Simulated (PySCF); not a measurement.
# TiIClF2 (SMILES [F][Ti]([F])([Cl])[I]): levels of theory compared

We compute a comparison of 3 runs (HF/STO-3G, B3LYP/STO-3G, TPSSh/def2-SVPD) of TiIClF2. Input form: a Python script.

The calculation is run with PySCF 2.14.0.

### Step 1. The molecule

TiIClF2 has 5 atoms, charge 0, and is taken as a singlet. As SMILES, `[F][Ti]([F])([Cl])[I]`. Geometry: relaxed at PBE0-D4/def2-TZVP.

Bond lengths: F1–Ti2 1.734 Å, Ti2–F3 1.733 Å, Ti2–Cl4 2.169 Å, Ti2–I5 2.541 Å. Angles: F1–Ti2–F3 109.5°, F1–Ti2–Cl4 109.8°, F1–Ti2–I5 109.2°, F3–Ti2–Cl4 109.8°, F3–Ti2–I5 109.2°, Cl4–Ti2–I5 109.3°.

### Step 2. Energy and forces at HF/STO-3G (run 1)

input.py reads:

```python
from pyscf import gto, scf

system = gto.Mole()
system.atom = '''
F    0.012300  -0.319300   1.787800
Ti   0.069600  -0.142900   0.064200
F    1.459700  -0.971900  -0.556500
Cl  -1.732600  -0.964800  -0.819700
I    0.240900   2.325200  -0.517100
'''
system.max_memory = 1860
system.verbose = 4
system.basis = 'sto-3g'
system.spin = 0
system.build()

mf = scf.RHF(system)
mf.conv_tol = 1e-10
mf.kernel()
if not mf.converged:
    mf = mf.newton().run(mf.mo_coeff, mf.mo_occ)

etot = mf.e_tot
print('Final energy', etot)
grad = mf.nuc_grad_method().kernel()
mf.analyze()
```

Command:

```console
$ OMP_NUM_THREADS=1 python input.py
```

Output:

```text
PySCF version 2.14.0

[... 77 lines left out ...]
Two-electron Coulomb Energy =         4201.663939685458899
[... 14 lines left out ...]
MO #12  energy= -25.9933172148594  occ= 2
[... 12 lines left out ...]
MO #25  energy= -7.80601335645563  occ= 2
[... 12 lines left out ...]
MO #38  energy= -1.95905717277433  occ= 2
[... 12 lines left out ...]
MO #51  energy= -0.423945893420588 occ= 2
[... 12 lines left out ...]
MO #64  energy= 0.685577844320552  occ= 0
[... 72 lines left out ...]
Dipole moment(X, Y, Z, Debye):  1.45852, -0.81848,  1.12790
```

Wall time 8.4 s (1 thread of Intel Xeon at 2.70GHz, shared host); peak memory 0.14 GiB.

### Step 3. Energy and forces at B3LYP/STO-3G (run 2)

input.py reads:

```python
from pyscf import gto, dft

mol = gto.M(
    atom='''
F        0.012300      -0.319300       1.787800
Ti       0.069600      -0.142900       0.064200
F        1.459700      -0.971900      -0.556500
Cl      -1.732600      -0.964800      -0.819700
I        0.240900       2.325200      -0.517100
''',
    max_memory=1860,
    basis='sto-3g',
    verbose=3,
)

calc0 = dft.RKS(mol)
calc0.xc = 'b3lyp'
calc0.grids.level = 5
calc0.conv_tol = 1e-10
calc0.kernel()
if not calc0.converged:
    calc0 = calc0.newton().run(calc0.mo_coeff, calc0.mo_occ)

energy = calc0.e_tot
print(f'total energy: {energy:.8f} hartree')
grad = calc0.nuc_grad_method().kernel()
calc0.analyze()
```

Command:

```console
$ OMP_NUM_THREADS=1 python input.py
```

Output:

```text
converged SCF energy = -8345.9552381067
[... 18 lines left out ...]
MO #9   energy= -30.7056702843062  occ= 2
[... 10 lines left out ...]
MO #20  energy= -16.865404484242   occ= 2
[... 10 lines left out ...]
MO #31  energy= -2.57228803433173  occ= 2
[... 10 lines left out ...]
MO #42  energy= -0.736021123115254 occ= 2
[... 10 lines left out ...]
MO #53  energy= -0.251005238682908 occ= 2
[... 10 lines left out ...]
MO #64  energy= 0.469697408081428  occ= 0
[... 6 lines left out ...]
Dipole moment(X, Y, Z, Debye):  1.63208, -0.92264,  1.26418
```

Run time: 33 s. Hardware: 1 thread of Intel Xeon at 2.70GHz, shared host; peak memory 0.64 GiB.

### Step 4. Energy and forces at TPSSh/def2-SVPD (core potential) (run 3)

calc.py reads:

```python
from pyscf import gto, dft

system = gto.M(
    atom='''
F        0.012300      -0.319300       1.787800
Ti       0.069600      -0.142900       0.064200
F        1.459700      -0.971900      -0.556500
Cl      -1.732600      -0.964800      -0.819700
I        0.240900       2.325200      -0.517100
''',
    verbose=3,
    charge=0,
    basis='def2-svpd',
    ecp={'I': 'def2-svp'},
    spin=0,
    max_memory=1860,
)

mf = dft.RKS(system)
mf.xc = 'tpssh'
mf.conv_tol = 1e-10
mf.grids.level = 5
mf.kernel()
if not mf.converged:
    mf = mf.newton().run(mf.mo_coeff, mf.mo_occ)

etot = mf.e_tot
print(f'total energy: {etot:.8f} hartree')
grad = mf.nuc_grad_method().kernel()
dip = mf.dip_moment()
pop, q = mf.mulliken_pop()
```

Command:

```console
$ OMP_NUM_THREADS=1 python calc.py
```

Output:

```text
converged SCF energy = -1806.88835760748
total energy: -1806.88835761 hartree
[... 8 lines left out ...]
Dipole moment(X, Y, Z, Debye): -0.03668,  0.72374, -0.22469
[... 148 lines left out ...]
charge of    4I =     -0.00682
```

Run time: 3 min. Hardware: 1 thread of Intel Xeon at 2.70GHz, shared host; peak memory 1.6 GiB.

### Step 5. All runs side by side

```csv
run,level,integration grid,core potential,energy (Eh),dipole moment (D),HOMO energy (eV),LUMO energy (eV),wall time
1,HF/STO-3G,–,–,-8341.586012,2.02,-8.25,5.70,8.4 s
2,B3LYP/STO-3G,5,–,-8345.955238,2.26,-5.40,1.69,33 s
3,TPSSh/def2-SVPD (core potential),5,def2-svp,-1806.888358,0.76,-7.93,-4.29,3 min
```

### Step 6. Outcome

```
                       quantity           value
            run 3: total energy  -1806.88836 Eh
           run 3: dipole moment          0.76 D
             run 3: HOMO energy        -7.93 eV
             run 3: LUMO energy        -4.29 eV
           run 3: HOMO–LUMO gap         3.64 eV
run 3: largest force on an atom      0.373 eV/Å
```

In words: The dipole moment runs from 0.76 D (TPSSh/def2-SVPD) to 2.26 D (B3LYP/STO-3G). The two ends differ in method and basis and treatment of relativity. The HOMO–LUMO gap runs from 3.64 eV (TPSSh/def2-SVPD) to 13.94 eV (HF/STO-3G). Totals of different functionals can't be ranked against each other. Some runs of one species differ in core potentials or relativity; totals across that change don't compare. In runs 1, 2 the basis is minimal, so dipoles, gaps and forces are rough. In runs 1, 2 relativity is left out where basis or elements ask for it. All runs together took 3.7 min, the longest 3 min.
